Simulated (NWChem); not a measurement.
Molecule: C3H5F; SMILES FC(=C)C

Results from NWChem. Pople sets run with spherical d functions. STO-3G and 3-21G are far too small for this property and stand as cheap habits. Structure relaxed at the PBE-D3(BJ)/def2-SVP level. B3LYP is NWChem's, with the RPA form of VWN correlation. Field at 589 nm.

Task: Order these by “anisotropy (bohr³)”, lowest first: B3LYP/aug-cc-pVDZ; B3LYP/def2-SVP; B3LYP/STO-3G.

Result: B3LYP/STO-3G (17.1), B3LYP/aug-cc-pVDZ (20.2), B3LYP/def2-SVP (23.0)
